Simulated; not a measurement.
# Ca3AgPb (element-swapped structure): how the settings move a single-point run

How sensitive is a single-point run of Ca3AgPb (element-swapped structure) to its settings? A reference run comes first, then four runs with altered input.

Method: reference: DFT PBE, plane waves, PAW, scalar-relativistic, no spin polarisation.

**1. The system as given**

The structure is cubic, space group Pm-3m (No. 221). Conventional cell: a = 4.943 Å, b = 4.943 Å, c = 4.943 Å, α = 90.00°, β = 90.00°, γ = 90.00°. Pb (site symmetry m-3m) is surrounded by 12 Ca at 3.50 Å. Around Ca (site symmetry 4/mmm) lie 2 Ag at 2.47 Å. Ag (site symmetry m-3m) is surrounded by 6 Ca at 2.47 Å.

Structure file:

```
CELL_PARAMETERS angstrom
4.94309 0.00000 0.00000
0.00000 4.94309 0.00000
0.00000 0.00000 4.94309
ATOMIC_POSITIONS crystal
Pb 0.50000 0.50000 0.50000
Ca 0.50000 0.00000 0.00000
Ca 0.00000 0.50000 0.00000
Ca 0.00000 0.00000 0.50000
Ag 0.00000 0.00000 0.00000
```

**2. Reference**

input.yaml

```yaml
crystal:
  lattice:
    - [4.943089, 0.0, 0.0]
    - [0.0, 4.943089, 0.0]
    - [0.0, 0.0, 4.943089]
  atoms:
    - { symbol: Pb, position: [0.5, 0.5, 0.5] }
    - { symbol: Ca, position: [0.5, 0.0, 0.0] }
    - { symbol: Ca, position: [0.0, 0.5, 0.0] }
    - { symbol: Ca, position: [0.0, 0.0, 0.5] }
    - { symbol: Ag, position: [0.0, 0.0, 0.0] }
  symmetry: { tolerance: 0.0003 }
kpoints:
  mp_grid: { grid: [4, 4, 4], shift: [0, 0, 0] }
magnetization:
  spin_polarized: false
scf:
  occupations: { method: fermi_dirac }
hamiltonian:
  pseudopotentials: { kind: paw }
  xc: pbe
basis:
  ecutwfc: 420
output:
  forces: true
  stress: true
  eigenvalues: true
```

Launch:

```
$ dft run input.yaml --threads 1 --pin off --max-ram 2560MiB --backend cpu --events-out ev --progress --plain --runs-dir out
```

The log of the run, shortened:

```text
Warning: RAYON_NUM_THREADS=1 ignored (pool sized by the plan → 1); use --threads N
[...]
Pseudopotentials: kind: paw
Pseudopotential: Pb, paw, valence charge 14, recommended cutoff 420 eV (normal), Pb.paw
Pseudopotential: Ca, paw, valence charge 10, recommended cutoff 420 eV (normal), Ca.paw
Pseudopotential: Ag, paw, valence charge 19, recommended cutoff 420 eV (normal), Ag.paw
Functional definition: PBE
[...]
Crystal: 5 atoms, lattice volume = 120.780 Å³
Basis set: ecut = 420 eV, 2373 PW (Γ), exchange–correlation on 72×72×72 points (8 copies of the dense FFT grid, shifted against one another)
Bands: 38, of which v1, the nominal top of the filled ones, is band 32 counted from 1 (31 counted from 0)
Symmetry: 48 space group operations
Space group: Pm-3m (ITA 221), of the structure as read, at distance tolerance 1.5e-3 Å
k-points: 10 of 64
[...]
SCF iter   1: F=—  HF=-24945.190960 eV  |F-HF|=—  |Δ(HF+E_count)|=         —  Δρ=3.34e-3  dr2=1.85e-2  ethr=1.77e-3  ⟨swp⟩=9.0  Hψ=1817  notcnv=0
[...]
SCF iter   6: F=-24945.189785 eV  HF=-24945.189785 eV  |F-HF|=5.96e-9  |Δ(HF+E_count)|=   3.41e-7  Δρ=5.89e-6  dr2=3.63e-8  ethr=1.59e-10  ⟨swp⟩=6.4  Hψ=1878  notcnv=0
[...]
SCF converged after 6 iterations
Free energy (F): -24945.189785 eV
[...]
E sigma→0 (E₀):  -24945.160696 eV
Entropy (-TS):   -0.058179 eV (-11.636 meV/atom)
Fermi energy:    11.153752 eV
[...]
--- Forces (eV/Å), atoms counted from 1 ---
  atom   1  Pb     0.00000000     0.00000000     0.00000000
  atom   2  Ca     0.00000000    -0.00000000    -0.00000000
  atom   3  Ca     0.00000000     0.00000000    -0.00000000
  atom   4  Ca     0.00000000     0.00000000     0.00000000
  atom   5  Ag    -0.00000000     0.00000000     0.00000000
[...]
--- Stress (GPa, compression-positive) ---
       22.310232       0.000000       0.000000
        0.000000      22.310232       0.000000
        0.000000       0.000000      22.310232
  P = ⅓ Tr σ = 22.3102 GPa (223.102 kbar)
--- Band table (eV; the first three rows and the last of 10) ---
[...]
```

Wall time 3.1 s (1 thread of Intel Xeon Platinum 8259CL at 2.50GHz (Skylake/Cascade Lake), shared host); peak memory 0.52 GiB.

**3. Changing settings: eigensolver.kind davidson**

input.yaml: that of step 2 with these lines changed.

```diff
@@ -18,2 +18,3 @@
   occupations: { method: fermi_dirac }
+  eigensolver: { kind: davidson }
 hamiltonian:
@@ -27 +28,5 @@
   eigenvalues: true
+  write_density: true
+  write_potential: true
+  elf: true
+  volumetric_format: npy
```

Launch:

```
$ dft run input.yaml --threads 1 --pin off --max-ram 2560MiB --backend cpu --events-out ev --progress --plain --runs-dir out
```

The log of the run, shortened:

```text
Warning: RAYON_NUM_THREADS=1 ignored (pool sized by the plan → 1); use --threads N
[...]
[... 5 set-up lines as earlier in the session ...]
[...]
Crystal: 5 atoms, lattice volume = 120.780 Å³
Basis set: ecut = 420 eV, 2373 PW (Γ), exchange–correlation on 72×72×72 points (8 copies of the dense FFT grid, shifted against one another)
Bands: 38, of which v1, the nominal top of the filled ones, is band 32 counted from 1 (31 counted from 0)
[... 2 set-up lines as earlier in the session ...]
k-points: 10 of 64
[...]
SCF iter   1: F=—  HF=-24945.190423 eV  |F-HF|=—  |Δ(HF+E_count)|=         —  Δρ=3.00e-3  dr2=1.52e-2  ethr=1.77e-3  ⟨swp⟩=16.3  Hψ=2029  notcnv=0
[...]
SCF iter   7: F=-24945.189785 eV  HF=-24945.189785 eV  |F-HF|=2.88e-9  |Δ(HF+E_count)|=   6.16e-9  Δρ=2.21e-6  dr2=6.64e-9  ethr=1.36e-10  ⟨swp⟩=5.4  Hψ=943  notcnv=0
[...]
SCF converged after 7 iterations
Free energy (F): -24945.189785 eV
[...]
E sigma→0 (E₀):  -24945.160697 eV
Entropy (-TS):   -0.058177 eV (-11.635 meV/atom)
Fermi energy:    11.153760 eV
[...]
--- Forces (eV/Å), atoms counted from 1 ---
  atom   1  Pb    -0.00000000    -0.00000000    -0.00000000
  atom   2  Ca     0.00000000    -0.00000000     0.00000000
  atom   3  Ca     0.00000000    -0.00000000    -0.00000000
  atom   4  Ca     0.00000000     0.00000000    -0.00000000
  atom   5  Ag     0.00000000    -0.00000000    -0.00000000
[...]
--- Stress (GPa, compression-positive) ---
       22.310173       0.000000       0.000000
        0.000000      22.310173       0.000000
        0.000000       0.000000      22.310173
  P = ⅓ Tr σ = 22.3102 GPa (223.102 kbar)
--- Band table (eV; the first three rows and the last of 10) ---
[...]
```

Run time: 5.5 s. Hardware: 1 thread of Intel Xeon Platinum 8259CL at 2.50GHz (Skylake/Cascade Lake), shared host; peak memory 0.53 GiB.

With the changed solver the energy agrees within 0.5 meV/atom.

**4. Changing settings: pseudopotentials.source jth, dispersion d3bjatm, ecutrho_ratio 9**

input.yaml: that of step 2 with these lines changed.

```diff
@@ -19,6 +19,8 @@
 hamiltonian:
-  pseudopotentials: { kind: paw }
+  pseudopotentials: { kind: paw, source: jth }
   xc: pbe
+  dispersion: d3bjatm
 basis:
   ecutwfc: 420
+  ecutrho_ratio: 9
 output:
```

Launch:

```
$ dft run input.yaml --threads 1 --pin off --max-ram 2560MiB --backend cpu --events-out ev --progress --plain --runs-dir out
```

The log of the run, shortened:

```text
Warning: basis.ecutwfc = 420 eV is below the records' recommended 1800 eV, and the density's cutoff is lower with it unless basis.ecutrho_ratio is high enough to keep the records' density cutoff: compare with a run at a higher cutoff
Warning: basis.ecutrho_ratio = 9 (ecutrho = 3780 eV) is below the records' recommended 7200 eV
Warning: <dir> the checks of this Pb dataset prove no rule for summing its radial tables, as where they were carried onto another mesh than they were made on, and Gregory's rule is taken, under which a leading mesh point left out moves its sums only by what lay on the interval it spanned. [...]
Warning: <dir> the checks of this Ca dataset prove no rule for summing its radial tables, as where they were carried onto another mesh than they were made on, and Gregory's rule is taken, under which a leading mesh point left out moves its sums only by what lay on the interval it spanned. [...]
Warning: <dir> the checks of this Ag dataset prove no rule for summing its radial tables, as where they were carried onto another mesh than they were made on, and Gregory's rule is taken, under which a leading mesh point left out moves its sums only by what lay on the interval it spanned. [...]
Warning: RAYON_NUM_THREADS=1 ignored (pool sized by the plan → 1); use --threads N
[...]
[... 1 set-up line as earlier in the session ...]
Pseudopotential: Pb, paw, valence charge 14, recommended cutoff 1800 eV (normal), Pb.paw
Pseudopotential: Ca, paw, valence charge 10, recommended cutoff 870 eV (normal), Ca.paw
Pseudopotential: Ag, paw, valence charge 11, recommended cutoff 1380 eV (normal), Ag.paw
[... 1 set-up line as earlier in the session ...]
[...]
Crystal: 5 atoms, lattice volume = 120.780 Å³
Basis set: ecut = 420 eV, 2373 PW (Γ), exchange–correlation on 100×100×100 points (8 copies of the dense FFT grid, shifted against one another)
Bands: 33, of which v1, the nominal top of the filled ones, is band 28 counted from 1 (27 counted from 0)
[... 2 set-up lines as earlier in the session ...]
k-points: 10 of 64
[...]
SCF iter   1: F=—  HF=-22134.107308 eV  |F-HF|=—  |Δ(HF+E_count)|=         —  Δρ=9.88e-2  dr2=2.13e1  ethr=3.10e-3  ⟨swp⟩=6.5  Hψ=1788  notcnv=0
[...]
SCF iter   9: F=-22128.341011 eV  HF=-22128.341012 eV  |F-HF|=4.79e-8  |Δ(HF+E_count)|=   2.48e-7  Δρ=6.76e-6  dr2=8.42e-8  ethr=1.82e-10  ⟨swp⟩=9.7  Hψ=2043  notcnv=0
[...]
SCF converged after 9 iterations
Free energy (F): -22128.341011 eV
[...]
E sigma→0 (E₀):  -22128.312137 eV
Entropy (-TS):   -0.057750 eV (-11.550 meV/atom)
Fermi energy:    10.507236 eV
[...]
--- Forces (eV/Å), atoms counted from 1 ---
  atom   1  Pb     0.00000000    -0.00000000     0.00000000
  atom   2  Ca     0.00000000    -0.00000000     0.00000000
  atom   3  Ca     0.00000000     0.00000000    -0.00000000
  atom   4  Ca     0.00000000     0.00000000     0.00000000
  atom   5  Ag    -0.00000000     0.00000000    -0.00000000
[...]
--- Stress (GPa, compression-positive) ---
       19.789885      -0.000000       0.000000
        0.000000      19.789885       0.000000
        0.000000      -0.000000      19.789885
  P = ⅓ Tr σ = 19.7899 GPa (197.899 kbar)
--- Band table (eV; the first three rows and the last of 10) ---
[...]
```

Run time: 3.8 s. Hardware: 1 thread of Intel Xeon Platinum 8259CL at 2.50GHz (Skylake/Cascade Lake), shared host; peak memory 0.55 GiB.

A change of potentials puts the total energy on another scale; the pressure goes from 22.3 to 19.8 GPa. The dispersion term and numerical grids changed too. The cutoff is far under what these potentials recommend, so these values carry a basis error that can be large.

**5. Changed: mp_grid.shift [0.5, 0.5, 0.5]**

input.yaml: that of step 2 with these lines changed.

```diff
@@ -13,3 +13,3 @@
 kpoints:
-  mp_grid: { grid: [4, 4, 4], shift: [0, 0, 0] }
+  mp_grid: { grid: [4, 4, 4], shift: [0.5, 0.5, 0.5] }
 magnetization:
@@ -27 +27,5 @@
   eigenvalues: true
+  write_density: true
+  write_potential: true
+  elf: true
+  volumetric_format: npy
```

Launch:

```
$ dft run input.yaml --threads 1 --pin off --max-ram 2560MiB --backend cpu --events-out ev --progress --plain --runs-dir out
```

The log of the run, shortened:

```text
Warning: RAYON_NUM_THREADS=1 ignored (pool sized by the plan → 1); use --threads N
[...]
[... 5 set-up lines as earlier in the session ...]
[...]
Crystal: 5 atoms, lattice volume = 120.780 Å³
Basis set: ecut = 420 eV, 2373 PW (Γ), exchange–correlation on 72×72×72 points (8 copies of the dense FFT grid, shifted against one another)
Bands: 38, of which v1, the nominal top of the filled ones, is band 32 counted from 1 (31 counted from 0)
[... 2 set-up lines as earlier in the session ...]
k-points: 4 of 64
[...]
SCF iter   1: F=—  HF=-24945.302357 eV  |F-HF|=—  |Δ(HF+E_count)|=         —  Δρ=3.24e-3  dr2=1.29e-2  ethr=1.77e-3  ⟨swp⟩=8.8  Hψ=728  notcnv=0
[...]
SCF iter   6: F=-24945.302662 eV  HF=-24945.302662 eV  |F-HF|=4.41e-9  |Δ(HF+E_count)|=   9.93e-7  Δρ=9.68e-6  dr2=9.18e-8  ethr=1.59e-10  ⟨swp⟩=9.5  Hψ=1143  notcnv=0
[...]
SCF converged after 6 iterations
Free energy (F): -24945.302662 eV
[...]
E sigma→0 (E₀):  -24945.263768 eV
Entropy (-TS):   -0.077788 eV (-15.558 meV/atom)
Fermi energy:    11.125495 eV
[...]
--- Forces (eV/Å), atoms counted from 1 ---
  atom   1  Pb     0.00000000    -0.00000000     0.00000000
  atom   2  Ca    -0.00000000    -0.00000000    -0.00000000
  atom   3  Ca     0.00000000    -0.00000000     0.00000000
  atom   4  Ca     0.00000000     0.00000000     0.00000000
  atom   5  Ag    -0.00000000     0.00000000     0.00000000
[...]
--- Stress (GPa, compression-positive) ---
       22.309780      -0.000000       0.000000
        0.000000      22.309780       0.000000
        0.000000       0.000000      22.309780
  P = ⅓ Tr σ = 22.3098 GPa (223.098 kbar)
--- Band table (eV) ---
[...]
```

Wall time 2.4 s (1 thread of Intel Xeon Platinum 8259CL at 2.50GHz (Skylake/Cascade Lake), shared host); peak memory 0.49 GiB.

Changing the k-point mesh moves the energy by -22.6 meV/atom. Sampling errors of the energy have no fixed sign.

**6. Changing settings: mp_grid.shift [0.5, 0.5, 0.5], dr2_threshold 1.0e-09**

input.yaml: that of step 2 with these lines changed.

```diff
@@ -13,3 +13,3 @@
 kpoints:
-  mp_grid: { grid: [4, 4, 4], shift: [0, 0, 0] }
+  mp_grid: { grid: [4, 4, 4], shift: [0.5, 0.5, 0.5] }
 magnetization:
@@ -18,2 +18,3 @@
   occupations: { method: fermi_dirac }
+  convergence: { dr2_threshold: 1.0e-09 }
 hamiltonian:
```

Launch:

```
$ dft run input.yaml --threads 1 --pin off --max-ram 2560MiB --backend cpu --events-out ev --progress --plain --runs-dir out
```

The log of the run, shortened:

```text
Warning: output.stress: scf.convergence.dr2_threshold = 1e-9 eV is looser than the 5e-10 eV advised for a printed stress (1e-10 eV for each atom of the cell: 5). What an SCF threshold leaves in a stress goes as its square root, and in the free energy as the threshold itself, and one [...]
Warning: RAYON_NUM_THREADS=1 ignored (pool sized by the plan → 1); use --threads N
[...]
[... 5 set-up lines as earlier in the session ...]
[...]
Crystal: 5 atoms, lattice volume = 120.780 Å³
Basis set: ecut = 420 eV, 2373 PW (Γ), exchange–correlation on 72×72×72 points (8 copies of the dense FFT grid, shifted against one another)
Bands: 38, of which v1, the nominal top of the filled ones, is band 32 counted from 1 (31 counted from 0)
[... 2 set-up lines as earlier in the session ...]
k-points: 4 of 64
[...]
SCF iter   1: F=—  HF=-24945.302357 eV  |F-HF|=—  |Δ(HF+E_count)|=         —  Δρ=3.24e-3  dr2=1.29e-2  ethr=1.77e-3  ⟨swp⟩=8.8  Hψ=728  notcnv=0
[...]
SCF iter   8: F=-24945.302662 eV  HF=-24945.302662 eV  |F-HF|=3.27e-11  |Δ(HF+E_count)|=  8.69e-10  Δρ=3.53e-7  dr2=1.21e-10  ethr=1.59e-12  ⟨swp⟩=6.2  Hψ=649  notcnv=0
[...]
SCF converged after 8 iterations
Free energy (F): -24945.302662 eV
[...]
E sigma→0 (E₀):  -24945.263768 eV
Entropy (-TS):   -0.077788 eV (-15.558 meV/atom)
Fermi energy:    11.125492 eV
[...]
--- Forces (eV/Å), atoms counted from 1 ---
  atom   1  Pb     0.00000000     0.00000000     0.00000000
  atom   2  Ca     0.00000000    -0.00000000     0.00000000
  atom   3  Ca     0.00000000     0.00000000     0.00000000
  atom   4  Ca     0.00000000     0.00000000     0.00000000
  atom   5  Ag    -0.00000000     0.00000000    -0.00000000
[...]
--- Stress (GPa, compression-positive) ---
       22.309736       0.000000       0.000000
        0.000000      22.309736       0.000000
        0.000000       0.000000      22.309736
  P = ⅓ Tr σ = 22.3097 GPa (223.097 kbar)
--- Band table (eV) ---
[...]
```

Wall time 2.1 s (1 thread of Intel Xeon Platinum 8259CL at 2.50GHz (Skylake/Cascade Lake), shared host); peak memory 0.49 GiB.

Changing the k-point mesh and convergence setting moves the energy by -22.6 meV/atom. Sampling errors of the energy have no fixed sign. Of the settings changed, the mesh is the one that moves energies this far. Cost: 8 SCF cycles against 6, 2.1 s against 3.1 s.

**7. Comparison**

```csv
run,ending,energy change,pressure (GPa),gap (eV),force (eV/Å),cycles,time
reference,converged,0,22.3,0.00,0.00,6,3.1 s
1: eigensolver.kind davidson,converged,0.0 meV/atom,22.3,0.00,0.00,7,5.5 s
"2: pseudopotentials.source jth, dispersion d3bjatm, ecutrho_ratio 9",converged,not comparable,19.8,0.00,0.00,9,3.8 s
"3: mp_grid.shift [0.5, 0.5, 0.5]",converged,-22.6 meV/atom,22.3,0.00,0.00,6,2.4 s
"4: mp_grid.shift [0.5, 0.5, 0.5], dr2_threshold 1.0e-09",converged,-22.6 meV/atom,22.3,0.00,0.00,8,2.1 s
```

Times don't compare one to one where runs were asked for different outputs or read a saved state (see the inputs); cycles may leave out searches for a lower state.

Residual by cycle in the longest SCF loop of each run; runs are numbered as in the table. The quantity is the density residual dr2, in eV.

```csv
cycle,reference,run 1,run 2,run 3,run 4
1,0.0185,0.0152,21.3,0.0129,0.0129
2,0.00174,0.00171,3.3,0.00274,0.00274
3,3.8e-4,2.2e-4,0.392,7.4e-4,7.4e-4
4,5.8e-5,4.5e-5,0.0293,6.1e-5,6.1e-5
5,2.5e-6,2.9e-6,0.00138,1.7e-6,1.7e-6
6,3.6e-8,1.0e-7,1.3e-4,9.2e-8,9.2e-8
7,-,6.6e-9,9.2e-6,-,2.7e-9
8,-,-,1.2e-6,-,1.2e-10
9,-,-,8.4e-8,-,-
```

Run 2 ran under the cutoff that the potentials recommend, as the log warns, so basis error is mixed into its values, and swamps them where the cutoff is far short. The structure is not at rest: the sound run finds 22 GPa, so these are no properties of the relaxed crystal. 

Caveats on the reference run: it is run without spin, though an odd electron count or open d shells could carry moments; its mesh is coarse for a cell with so small a gap or none; the structure is made up and not relaxed.
